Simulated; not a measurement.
# GeH3O2: harmonic frequencies at the relaxed geometry from a Python script

At which frequencies does GeH3O2 vibrate? The task is harmonic frequencies at the relaxed geometry, for GeH3O2. SMILES: [O][GeH2][OH].

Program: the Python package of the program. Level of theory: PBE0/def2-SVP. These are calculated values, not measurements.

**1. The structure**

Bond lengths: O1–Ge2 1.768 Å, Ge2–O3 1.758 Å, Ge2–H4 1.557 Å, Ge2–H5 1.550 Å, O3–H6 0.983 Å. Angles: O1–Ge2–O3 107.8°, O1–Ge2–H4 111.5°, O1–Ge2–H5 111.9°, O3–Ge2–H4 107.3°, O3–Ge2–H5 109.6°, H4–Ge2–H5 108.6°, Ge2–O3–H6 106.6°.

Input file geh3o2.xyz:

```xyz
6

O    -1.64230   -0.42700    0.68750
Ge   -0.27350    0.17550   -0.25620
O     1.15380    0.11560    0.76770
H     0.00740   -0.72630   -1.49340
H    -0.50160    1.62920   -0.74420
H     1.29820   -0.83090    0.99240
```

**2. Script**

freq_geh3o2.py reads:

```python
"""Harmonic frequencies of GeH3O2 at its relaxed geometry."""

import itertools

import dft as az
from ase import Atoms
from ase.data import atomic_numbers, covalent_radii
from ase.thermochemistry import IdealGasThermo
import numpy as np

geh3o2 = az.Crystal.molecule_from_extxyz("geh3o2.xyz")

calculation = (
    geh3o2.calculation()
    .basis(gaussian="def2-SVP")  # atom-centred Gaussian functions
    .functional("pbe0")
    .spin("collinear", total=1)
)
symbols = [site.symbol for site in geh3o2.cartesian_sites]
start = np.array([site.position_ang for site in geh3o2.cartesian_sites], dtype=float)
def progress(event):
    if event["event"] == "relax_step":
        row = event["data"]
        print(f"step {row['step']:3d}  E = {row['lagrangian_ev']:.6f} eV  largest force component {row['allowed_force_max_ev_ang']:.4f} eV/A")


r = calculation.relax(force_tolerance=0.003).session().plan().execute(on_event=progress).report
end = np.array(r["positions_ang"])

# pairs closer than 1.2 times the sum of covalent radii, before or after
radius = [covalent_radii[atomic_numbers[s]] for s in symbols]
span = lambda where, i, j: np.linalg.norm(where[i] - where[j])
bonded = [(i, j) for i, j in itertools.combinations(range(len(symbols)), 2) if min(span(start, i, j), span(end, i, j)) < 1.2 * (radius[i] + radius[j])]
print("pair        before    after (A)")
for i, j in bonded:
    print(f"{symbols[i]}{i}-{symbols[j]}{j}".ljust(10), f"{span(start, i, j):8.4f} {span(end, i, j):8.4f}")
for first, second in list(itertools.combinations(bonded, 2)):
    shared = set(first) & set(second)
    if shared and symbols[(j := shared.pop())] != "H":
        i, k = sorted((set(first) | set(second)) - {j})
        u, v = end[i] - end[j], end[k] - end[j]
        angle = np.degrees(np.arccos(np.clip(u @ v / np.linalg.norm(u) / np.linalg.norm(v), -1, 1)))
        print(f"final angle {symbols[i]}{i}-{symbols[j]}{j}-{symbols[k]}{k}: {angle:.2f} deg")

# same settings at the minimum
minimum = az.Crystal.molecule()
for symbol, place in zip(symbols, end):
    minimum = minimum.atom(symbol, place.tolist())
vibrating = (
    minimum.calculation()
    .basis(gaussian="def2-SVP")  # the orbital basis, by name
    .functional("pbe0")
    .spin("collinear", total=1)  # spin-polarised run
    .phonons(temperatures=(200, 600, 100))
)
vib = vibrating.run(threads=1, backend="cpu").report["vibrations"]
sums = vib["harmonic_sums"]
modes = [m["omega_inv_cm"] for m in sums["modes_at_gamma"] if m["rigid_motion"] == "no"]
for number, w in enumerate(modes, start=1):
    print(f"mode {number:2d} {w:9.1f} 1/cm {w / 8065.544 * 1000:8.2f} meV")
print("imaginary modes:", sum(w < 0 for w in modes), " zero-point energy:", round(sums["zero_point_energy_ev"], 4), "eV")
# rigid rotor and ideal gas, symmetry number taken as one
gas = IdealGasThermo(vib_energies=[w / 8065.544 for w in modes if w > 0], geometry="linear" if len(modes) == 3 * len(symbols) - 5 else "nonlinear",
                     atoms=Atoms(symbols, positions=end), symmetrynumber=1, spin=0.5)
print(f"H(298 K) - E = {gas.get_enthalpy(298.15, verbose=False):.4f} eV")
print(f"S(298 K, 1 bar) = {96485.33 * gas.get_entropy(298.15, 1e5, verbose=False):.1f} J/(mol K) with symmetry number 1")
```

**3. The input behind the calls**

The package turns the script's settings into the engine's input (first run):

```yaml
crystal:
  periodic: [false, false, false]
  atoms:
    - { symbol: O, position_ang: [-1.6423, -0.427, 0.6875] }
    - { symbol: Ge, position_ang: [-0.2735, 0.1755, -0.2562] }
    - { symbol: O, position_ang: [1.1538, 0.1156, 0.7677] }
    - { symbol: H, position_ang: [0.0074, -0.7263, -1.4934] }
    - { symbol: H, position_ang: [-0.5016, 1.6292, -0.7442] }
    - { symbol: H, position_ang: [1.2982, -0.8309, 0.9924] }
basis:
  gaussian:
    orbitals: def2-SVP
hamiltonian:
  xc: pbe0
magnetization:
  spin_polarized: true
  initial_magnetization: 1.0
relax:
  f_tol: 0.003
```

**4. Running it**

Started as:

```sh
$ python freq_geh3o2.py
```

Output:

```text
step   1  E = -60637.719656 eV  largest force component 0.9786 eV/A
step   2  E = -60637.822515 eV  largest force component 0.4394 eV/A
step   3  E = -60637.835676 eV  largest force component 0.1405 eV/A
step   4  E = -60637.822441 eV  largest force component 0.6475 eV/A
step   5  E = -60637.839355 eV  largest force component 0.0493 eV/A
step   6  E = -60637.839618 eV  largest force component 0.0254 eV/A
step   7  E = -60637.839638 eV  largest force component 0.0030 eV/A
pair        before    after (A)
O0-Ge1       1.7684   1.7920
Ge1-O2       1.7576   1.7694
Ge1-H3       1.5565   1.5412
Ge1-H4       1.5503   1.5293
O2-H5        0.9835   0.9635
final angle O0-Ge1-O2: 111.84 deg
final angle O0-Ge1-H3: 101.74 deg
final angle O0-Ge1-H4: 110.05 deg
final angle O2-Ge1-H3: 112.50 deg
final angle O2-Ge1-H4: 104.89 deg
final angle Ge1-O2-H5: 113.33 deg
final angle H3-Ge1-H4: 116.01 deg
mode  1     192.6 1/cm    23.88 meV
mode  2     277.6 1/cm    34.42 meV
mode  3     434.2 1/cm    53.83 meV
mode  4     618.6 1/cm    76.70 meV
mode  5     680.6 1/cm    84.39 meV
mode  6     733.1 1/cm    90.89 meV
mode  7     785.3 1/cm    97.37 meV
mode  8     827.3 1/cm   102.57 meV
mode  9     909.4 1/cm   112.75 meV
mode 10    2148.6 1/cm   266.39 meV
mode 11    2211.8 1/cm   274.23 meV
mode 12    3904.6 1/cm   484.11 meV
imaginary modes: 0  zero-point energy: 0.8508 eV
H(298 K) - E = 1.0046 eV
S(298 K, 1 bar) = 298.5 J/(mol K) with symmetry number 1
```

Wall time 2.2 min (1 thread of Arm Neoverse V2, shared host); peak memory 0.34 GiB.

**5. Inputs of later runs**

The engine's inputs for the other runs:

Run 2, against run 1:

```diff
@@ -4,6 +4,6 @@
-    - { symbol: O, position_ang: [-1.6423, -0.427, 0.6875] }
-    - { symbol: Ge, position_ang: [-0.2735, 0.1755, -0.2562] }
-    - { symbol: O, position_ang: [1.1538, 0.1156, 0.7677] }
-    - { symbol: H, position_ang: [0.0074, -0.7263, -1.4934] }
-    - { symbol: H, position_ang: [-0.5016, 1.6292, -0.7442] }
-    - { symbol: H, position_ang: [1.2982, -0.8309, 0.9924] }
+    - { symbol: O, position_ang: [-1.6946390931211075, -0.46381762916657987, 0.5543593236342338] }
+    - { symbol: Ge, position_ang: [-0.24846680232412818, 0.16909824736390383, -0.2938153341235462] }
+    - { symbol: O, position_ang: [1.189805979527157, 0.12638380507494923, 0.7359381384020688] }
+    - { symbol: H, position_ang: [-0.1432383178434495, -0.7920879423656193, -1.4939737620908355] }
+    - { symbol: H, position_ang: [-0.44486148597517516, 1.6471457805481902, -0.6336338727358566] }
+    - { symbol: H, position_ang: [1.3833997197367032, -0.7506222614548438, 1.0849255069139354] }
@@ -18,2 +18,5 @@
-relax:
-  f_tol: 0.003
+phonons:
+  temperatures:
+    t_min: 200.0
+    t_max: 600.0
+    t_step: 100.0
```

**6. What each run gave**

One row for each of the 2 runs:

| run | kind of run | energy from run 1 (eV) | <S²> | SCF cycles in all | CPU time (s) |
| --- | --- | --- | --- | --- | --- |
| 1 | relaxation | 0.0000 | 0.75 | 152 | 51 |
| 2 | phonons | 0.0000 | 0.75 | 254 | 79 |

**7. The relaxation of run 1, step by step**

The steps of the relaxation:

```csv
step,E - E(step 1) (eV),largest force component (eV/Å)
1,0.0000,0.9786
2,-0.1029,0.4394
3,-0.1160,0.1405
4,-0.1028,0.6475
5,-0.1197,0.0493
6,-0.1200,0.0254
7,-0.1200,0.0030
```

Step 1 is the start. Step 4 was tried and not accepted.

Before: Bond lengths: O1–Ge2 1.768 Å, Ge2–O3 1.758 Å, Ge2–H4 1.557 Å, Ge2–H5 1.550 Å, O3–H6 0.983 Å. Angles: O1–Ge2–O3 107.8°, O1–Ge2–H4 111.5°, O1–Ge2–H5 111.9°, O3–Ge2–H4 107.3°, O3–Ge2–H5 109.6°, H4–Ge2–H5 108.6°, Ge2–O3–H6 106.6°.

After: Bond lengths: O1–Ge2 1.792 Å, Ge2–O3 1.769 Å, Ge2–H4 1.541 Å, Ge2–H5 1.529 Å, O3–H6 0.964 Å. Angles: O1–Ge2–O3 111.8°, O1–Ge2–H4 101.7°, O1–Ge2–H5 110.1°, O3–Ge2–H4 112.5°, O3–Ge2–H5 104.9°, H4–Ge2–H5 116.0°, Ge2–O3–H6 113.3°.

**8. Harmonic frequencies**

Frequencies (cm⁻¹; negative: imaginary): 193, 278, 434, 619, 681, 733, 785, 827, 909, 2149, 2212, 3905.

**9. What came out**

| quantity | value |
| --- | --- |
| runs compared | 2 |
| moves of the relaxation of run 1 | 5 |
| energy gained in run 1 | 0.120 eV |
| last largest force component of run 1 | 0.0030 eV/Å |
| highest frequency | 3905 cm⁻¹ |
| imaginary modes | 0 |
| zero-point energy | 0.851 eV |

What this shows: Run 1: The relaxation took 5 moves; the largest shift is 0.164 Å, of atom 4 (H). All frequencies are real, so the geometry is a minimum. The values are harmonic; measured fundamentals also hold anharmonic shifts, mostly downward for stretches. Notes:
- The frequencies are harmonic and unscaled, in a modest basis.
- The entropy takes a symmetry number of 1; a symmetric molecule's is lower by R ln(sigma).
